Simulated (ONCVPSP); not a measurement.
**An ONCV potential for Zn, from input to tests**

Task: generate the file, and judge it by its errors in other configurations, its logarithmic derivatives, its ghosts and its cutoff.

The numbers are computed with ONCVPSP 4.0.1.1 (patched build) (PBEsol, scalar-relativistic, spin-unpolarised reference atom).

### 1 Settings

Typed settings, in words:

| Item | Value |
| --- | --- |
| element | zinc (Zn, Z = 30) |
| type | optimised norm-conserving Vanderbilt (ONCV) |
| frozen core | [Ne] |
| valence charge | 20 |
| reference configuration | 3s2 3p6 3d10 4s2 |
| partial waves | 3s+4s: rc 1.15 bohr, ncon 4, nbas 7, qcut 9.5 1/bohr, 2 projectors; 3p: rc 1.05 bohr, ncon 3, nbas 6, qcut 14.3 1/bohr, 3 projectors, debl 2.9 Ha; 3d: rc 1.20 bohr, ncon 5, nbas 9, qcut 11.5 1/bohr, 2 projectors, debl 1.4 Ha |
| local potential | polynomial inside 0.75 bohr (lpopt 4, dvloc0 6 Ha) |
| core correction | not asked for |

### 2 Generation

File Zn.dat:

```
# ATOM AND REFERENCE CONFIGURATION
# atsym  z   nc   nv     iexc    psfile
  Zn 30.00    3    4  -116133      upf
#
#   n    l    f
    1    0    2.00
    2    0    2.00
    2    1    6.00
    3    0    2.00
    3    1    6.00
    3    2   10.00
    4    0    2.00
#
# PSEUDOPOTENTIAL AND OPTIMIZATION
# lmax
    2
#
#   l,   rc,      ep,       ncon, nbas, qcut
    0    1.15    0.00    4    7    9.50
    1    1.05    0.00    3    6   14.30
    2    1.20    0.00    5    9   11.50
#
# LOCAL POTENTIAL
# lloc, lpopt,  rc(5),   dvloc0
    4    4    0.75    6.00
#
# VANDERBILT-KLEINMAN-BYLANDER PROJECTORs
# l, nproj, debl
    0    2    1.10
    1    3    2.90
    2    2    1.40
#
# MODEL CORE CHARGE
# icmod, fcfact, rcfact
    0    0.00    0.00
#
# LOG DERIVATIVE ANALYSIS
# epsh1, epsh2, depsh
   -6.00    5.00    0.04
#
# OUTPUT GRID
# rlmax, drl
    6.00    0.01
#
# TEST CONFIGURATIONS
# ncnf
    4
# nvcnf
#   n    l    f
    4
    3    0    2.00
    3    1    6.00
    3    2   10.00
    4    0    1.00
#
    4
    3    0    2.00
    3    1    6.00
    3    2   10.00
    4    0    0.00
#
    4
    3    0    2.00
    3    1    6.00
    3    2    9.00
    4    0    0.00
#
    4
    3    0    2.00
    3    1    6.00
    3    2    8.00
    4    0    0.00
#
```

Command:

```sh
$ oncvpsp.x < Zn.dat > Zn.out
```

The output, Zn.out (without the consistency checks and plot data):

```text
ONCVPSP  (Optimized Norm-Conservinng Vanderbilt PSeudopotential)
scalar-relativistic version 4.0.1.1, modified

#   n    l    f        energy (Ha)
    1    0    2.00    -3.4975222E+02
    2    0    2.00    -4.2529183E+01
    2    1    6.00    -3.6876660E+01
    3    0    2.00    -4.7378355E+00
    3    1    6.00    -3.0596018E+00
    3    2   10.00    -3.7369768E-01
    4    0    2.00    -2.2043144E-01

Reference configufation results
  iterations    29
  all-electron total energy (Ha)   -1.79460084D+03

Begin loop to  construct optimized pseudo wave functions
and semi-local pseudopoentials for all angular momenta

Calculating optimized projector #   1

 for l=   0

    Fraction of norm inside rc  0.948858
    Optimizing pswf for qcut=   9.52 a_B^-1,  ecut=  45.29 Ha
    Residual kinetic energy error=  3.49D-05 Ha

    Energy error per electron        Cutoff
         Ha          eV             Ha
         0.01000     0.27211       14.89
         0.00100     0.02721       33.87
         0.00010     0.00272       41.72
         0.00001     0.00027       85.66

Calculating optimized projector #   2

 for l=   0

    Fraction of norm inside rc  0.036985
    Optimizing pswf for qcut=   9.52 a_B^-1,  ecut=  45.29 Ha
    Residual kinetic energy error=  2.86D-05 Ha

    Energy error per electron        Cutoff
         Ha          eV             Ha
         0.01000     0.27211       10.22
         0.00100     0.02721       29.08
         0.00010     0.00272       40.22
         0.00001     0.00027       66.07

WARNING wellstate: negative energy specified for n= 4 l=  1
WARNING scattering state with energy  0.25000000
WARNING will be used for the first projector

   Wellstate for l =  1  n =  4
     eigenvalue =   0.2500
     asymptotic potential =   0.7500
     half-point radius =  3.0835

   Wellstate for l =  1  n =  5
     eigenvalue =   3.1500
     asymptotic potential =   3.6500
     half-point radius =  2.3420

Calculating optimized projector #   1

 for l=   1

    Fraction of norm inside rc  0.877135
    Optimizing pswf for qcut=  14.30 a_B^-1,  ecut= 102.31 Ha
    Residual kinetic energy error=  4.26D-08 Ha

    Energy error per electron        Cutoff
         Ha          eV             Ha
         0.01000     0.27211       40.15
         0.00100     0.02721       50.56
         0.00010     0.00272       59.74
         0.00001     0.00027       67.09

Calculating optimized projector #   2

 for l=   1

    Fraction of norm inside rc  0.038113
    Optimizing pswf for qcut=  14.30 a_B^-1,  ecut= 102.31 Ha
    Residual kinetic energy error=  6.55D-09 Ha

    Energy error per electron        Cutoff
         Ha          eV             Ha
         0.01000     0.27211       29.13
         0.00100     0.02721       41.05
         0.00010     0.00272       51.39
         0.00001     0.00027       60.18

Calculating optimized projector #   3

 for l=   1

    Fraction of norm inside rc  0.055046
    Optimizing pswf for qcut=  14.30 a_B^-1,  ecut= 102.31 Ha
    Residual kinetic energy error=  2.30D-08 Ha

    Energy error per electron        Cutoff
         Ha          eV             Ha
         0.01000     0.27211       33.62
         0.00100     0.02721       44.89
         0.00010     0.00272       54.44
         0.00001     0.00027       61.95

   Wellstate for l =  2  n =  4
     eigenvalue =   1.0263
     asymptotic potential =   1.5263
     half-point radius =  2.8939

Calculating optimized projector #   1

 for l=   2

    Fraction of norm inside rc  0.777932
    Optimizing pswf for qcut=  11.50 a_B^-1,  ecut=  66.07 Ha
    Residual kinetic energy error=  1.05D-03 Ha

    Energy error per electron        Cutoff
         Ha          eV             Ha
         0.01000     0.27211       56.38
         0.00100     0.02721       66.64
         0.00010     0.00272      189.05
         0.00001     0.00027      217.16

Calculating optimized projector #   2

 for l=   2

    Fraction of norm inside rc  0.093732
    Optimizing pswf for qcut=  11.50 a_B^-1,  ecut=  66.07 Ha
    Residual kinetic energy error=  5.14D-04 Ha

    Energy error per electron        Cutoff
         Ha          eV             Ha
         0.01000     0.27211       52.24
         0.00100     0.02721       63.12
         0.00010     0.00272       94.47
         0.00001     0.00027      201.50

Construct Vanderbilt / Kleinmman-Bylander projectors

B matrix Hermiticity error, ll=   0
   1   2    5.5622E-04

  Orthonormal projector coefficients  1.0096E+01  2.3606E+00

B matrix Hermiticity error, ll=   1
   1   2    4.3589E-04
   1   3   -9.5466E-04
   2   3    1.3772E-04

  Orthonormal projector coefficients -2.6152E+00  2.2852E+00  7.1030E-01

B matrix Hermiticity error, ll=   2
   1   2    1.9699E-04

  Orthonormal projector coefficients -1.4068E+01 -4.4954E+00

Pseudoatom total energy -222.882204

Diagnostic tests using Vanderbilt-Kleinman-Bylander pseudopotentials
  1 or more projectors used as specified by nproj input data

   l    rcore       rmatch      e in        delta e   norm test  slope test

   0   1.1531527   1.1881649  -4.7378355   0.0000117   1.0002479   1.0002294
   0   1.1531527   1.1881649  -0.2204314   0.0000080   1.0000585   1.0000457

   1   1.0541857   1.0861931  -3.0596018   0.0000199   1.0002196   1.0002466
   1   1.0541857   1.0861931   0.2500000   0.0001554   1.0004643   1.0004643
   1   1.0541857   1.0861931   3.1500000   0.0003470   1.0004853   1.0004853

   2   1.2024657   1.2389752  -0.3736977  -0.0000062   1.0001562   1.0001695
   2   1.2024657   1.2389752   1.0263023   0.0000018   1.0003205   1.0003205

 Testing for bound ghosts
   n   l    E NL Schr. Eq   E Basis Diag.   E Cutoff

   1   0       -4.737824       -4.737801    142.97
   2   0       -0.220423       -0.023538    142.97

   2   1       -3.059582       -3.059492    200.94

   3   2       -0.373704       -0.369336    306.64

 Testing for highly-localized positive-energy ghosts
       l    <radius>/rc     E Basis Diag.   E Cutoff

Test configuration 0

   n   l     f        eae           eps        diff
   1   0  2.0000 -349.75222059
   2   0  2.0000  -42.52918286
   2   1  6.0000  -36.87665973
   3   0  2.0000   -4.73783554   -4.73782381    1.17D-05
   3   1  6.0000   -3.05960177   -3.05958187    1.99D-05
   3   2 10.0000   -0.37369768   -0.37370384   -6.16D-06
   4   0  2.0000   -0.22043144   -0.22042347    7.97D-06

    Total energies and differences
      AE_ref= -1.79460084D+03  AE_tst= -1.79460084D+03  dif=  0.00D+00
      PS_ref= -2.22882204D+02  PS_tst= -2.22882204D+02  dif=  7.96D-13
      PSP excitation error= -7.96D-13

Test configuration 1

   n   l     f        eae           eps        diff
   1   0  2.0000 -350.10909878
   2   0  2.0000  -42.87852933
   2   1  6.0000  -37.22663779
   3   0  2.0000   -5.09328912   -5.09313032    1.59D-04
   3   1  6.0000   -3.41559161   -3.41543238    1.59D-04
   3   2 10.0000   -0.72736627   -0.72762903   -2.63D-04
   4   0  1.0000   -0.51395943   -0.51384727    1.12D-04

    Total energies and differences
      AE_ref= -1.79460084D+03  AE_tst= -1.79423701D+03  dif=  3.64D-01
      PS_ref= -2.22882204D+02  PS_tst= -2.22518391D+02  dif=  3.64D-01
      PSP excitation error=  1.40D-05

Test configuration 2

   n   l     f        eae           eps        diff
   1   0  2.0000 -350.52298413
   2   0  2.0000  -43.28058947
   2   1  6.0000  -37.62968109
   3   0  2.0000   -5.50350710   -5.50325573    2.51D-04
   3   1  6.0000   -3.82627288   -3.82600020    2.73D-04
   3   2 10.0000   -1.13319042   -1.13387352   -6.83D-04

    Total energies and differences
      AE_ref= -1.79460084D+03  AE_tst= -1.79356270D+03  dif=  1.04D+00
      PS_ref= -2.22882204D+02  PS_tst= -2.21844225D+02  dif=  1.04D+00
      PSP excitation error=  1.62D-04

Test configuration 3

   n   l     f        eae           eps        diff
   1   0  2.0000 -351.31403572
   2   0  2.0000  -44.09095770
   2   1  6.0000  -38.43814232
   3   0  2.0000   -6.27376670   -6.27532674   -1.56D-03
   3   1  6.0000   -4.58887715   -4.58962089   -7.44D-04
   3   2  9.0000   -1.86279921   -1.86171122    1.09D-03

    Total energies and differences
      AE_ref= -1.79460084D+03  AE_tst= -1.79207401D+03  dif=  2.53D+00
      PS_ref= -2.22882204D+02  PS_tst= -2.20355316D+02  dif=  2.53D+00
      PSP excitation error= -6.41D-05

Test configuration 4

   n   l     f        eae           eps        diff
   1   0  2.0000 -352.23149602
   2   0  2.0000  -45.03381277
   2   1  6.0000  -39.37890420
   3   0  2.0000   -7.14462274   -7.14720832   -2.59D-03
   3   1  6.0000   -5.45017329   -5.44991119    2.62D-04
   3   2  8.0000   -2.69418860   -2.68622696    7.96D-03

    Total energies and differences
      AE_ref= -1.79460084D+03  AE_tst= -1.78980358D+03  dif=  4.80D+00
      PS_ref= -2.22882204D+02  PS_tst= -2.18088658D+02  dif=  4.79D+00
      PSP excitation error=  3.71D-03
```

It took 5.7 s on 1 thread of Neoverse-N1, shared host.

The projector energies used in the p channel were -3.060, 0.250, 3.150 Ha; the program set a typed value aside.

All-electron and pseudo partial waves u(r) = r·R(r), from the program's wave files:

```tsv
r (bohr)	3d AE	3d PS
0.060	0.0377	0.0046
0.120	0.1793	0.0357
0.180	0.3770	0.1127
0.240	0.5761	0.2429
0.300	0.7453	0.4189
0.360	0.8739	0.6191
0.420	0.9613	0.8160
0.480	1.0121	0.9832
0.540	1.0333	1.1024
0.600	1.0322	1.1651
0.660	1.0148	1.1710
0.720	0.9863	1.1303
0.780	0.9506	1.0593
0.840	0.9105	0.9775
0.900	0.8681	0.9006
0.960	0.8249	0.8365
1.020	0.7819	0.7845
1.080	0.7397	0.7399
1.140	0.6989	0.6988
1.200	0.6597	0.6595
1.260	0.6222	0.6221
1.320	0.5866	0.5865
1.380	0.5528	0.5527
1.440	0.5210	0.5209
1.500	0.4909	0.4908
1.560	0.4626	0.4625
```

### 3 The configuration tests of the same run

The tests as a table, with energies relative to 3s2 3p6 3d10 4s2.

```csv
valence configuration,charge,ΔE all-electron (eV),error AE − PS (meV)
3s2 3p6 3d10 4s1,+1,9.900,+0.4
3s2 3p6 3d10 4s0,+2,28.249,+4.4
3s2 3p6 3d9 4s0,+3,68.758,-1.7
3s2 3p6 3d8 4s0,+4,130.540,+101
```

### 4 Does it scatter like the atom?

Taken from the files of the generation run. The phase is arctan(r·R′/R) of the radial function R, unwrapped, with energies in Ha. A pole is an energy at which the radial function vanishes at the test radius. The pseudo phase is shifted by a multiple of π to meet the all-electron one at the reference energy. Levels narrower than the energy grid can be missing from the poles. The last column is the largest difference on the grid between −0.5 and +0.5 Ha.

| channel | radius (bohr) | reference (Ha) | poles AE | poles PS | window around the reference with phases within 0.05 rad (Ha) | largest difference near zero (rad) |
| --- | --- | --- | --- | --- | --- | --- |
| s | 1.17 | -0.22 | -3.99 | -3.99 | the whole range | 0.000 |
| p | 1.07 | -3.06 | -1.60 | -1.60 | the whole range | 0.000 |
| d | 1.22 | -0.37 | 0.58 | 0.58 | the whole range | 0.000 |

Phases (rad) along the scan:

```tsv
E (Ha)	p AE	p PS	d AE	d PS
-5.96	0.881	0.881	1.259	1.259
-5.40	0.683	0.683	1.237	1.237
-4.84	0.312	0.312	1.210	1.210
-4.28	-0.307	-0.307	1.175	1.175
-3.72	-0.885	-0.885	1.128	1.128
-3.16	-1.213	-1.213	1.061	1.061
-2.60	-1.393	-1.393	0.957	0.957
-2.04	-1.506	-1.506	0.768	0.768
-1.48	-1.586	-1.586	0.351	0.351
-0.92	-1.649	-1.649	-0.488	-0.488
-0.36	-1.703	-1.703	-1.152	-1.152
0.20	-1.754	-1.754	-1.452	-1.452
0.76	-1.804	-1.804	-1.617	-1.617
1.32	-1.858	-1.858	-1.737	-1.737
1.88	-1.920	-1.920	-1.849	-1.849
2.44	-1.994	-1.994	-1.975	-1.975
3.00	-2.090	-2.089	-2.147	-2.146
3.56	-2.218	-2.218	-2.415	-2.413
4.12	-2.399	-2.399	-2.855	-2.851
4.68	-2.661	-2.661	-3.421	-3.414
```

### 5 Convergence and ghost test

Read off the output, the cutoffs (Ha) at which the residual kinetic energy of the hardest occupied pseudo-wave falls to 1 and 0.1 mHa per electron: 67 Ha and 189 Ha.

The program's own ghost test: no bound ghost flagged; no localised positive-energy state flagged.

Cutoff (Ha) at which the first wave of each channel reaches a given error (Ha per electron):

```tsv
error	s	p	d
1.0e-02	14.9	40.1	56.4
3.2e-03	28.7	45.8	60.9
1.0e-03	33.9	50.6	66.6
3.2e-04	38.0	55.6	125.8
1.0e-04	41.7	59.7	189.0
3.2e-05	46.5	63.4	205.0
1.0e-05	85.7	67.1	217.2
```

### 6 Summary of results

| quantity | value |
| --- | --- |
| cutoffs for 1 and 0.1 mHa per electron, occupied waves | 67 Ha and 189 Ha |
| bound ghosts | none found |
| GHOST(+) flags | none at low energy |
| largest test error (AE − PS) | +101 meV, for 3s2 3p6 3d8 4s0 |
| largest phase difference near zero energy, channels read | 0.000 rad |
| projector energies reset by the program | p: -3.060, 0.250, 3.150 Ha |

In words: By total energies transferability is fair for so large an energy: the largest error is 101 meV on 130.5 eV, for 3s2 3p6 3d8 4s0. That test lies far up in energy; among those under 40 eV, nearer to bonding, the largest error is 4.4 meV. It counts as very hard, with 67 Ha needed at the looser tolerance. The tighter tolerance needs 189 Ha, and converged work needs a cutoff nearer that. At the looser tolerance the 3d wave is the slowest; 3p needs 51 Ha. It is free of bound ghosts as far as tested. Near zero energy the phases of the channels with partial waves agree within 0.001 rad. These are tests on the free atom; a crystal test is still owed.
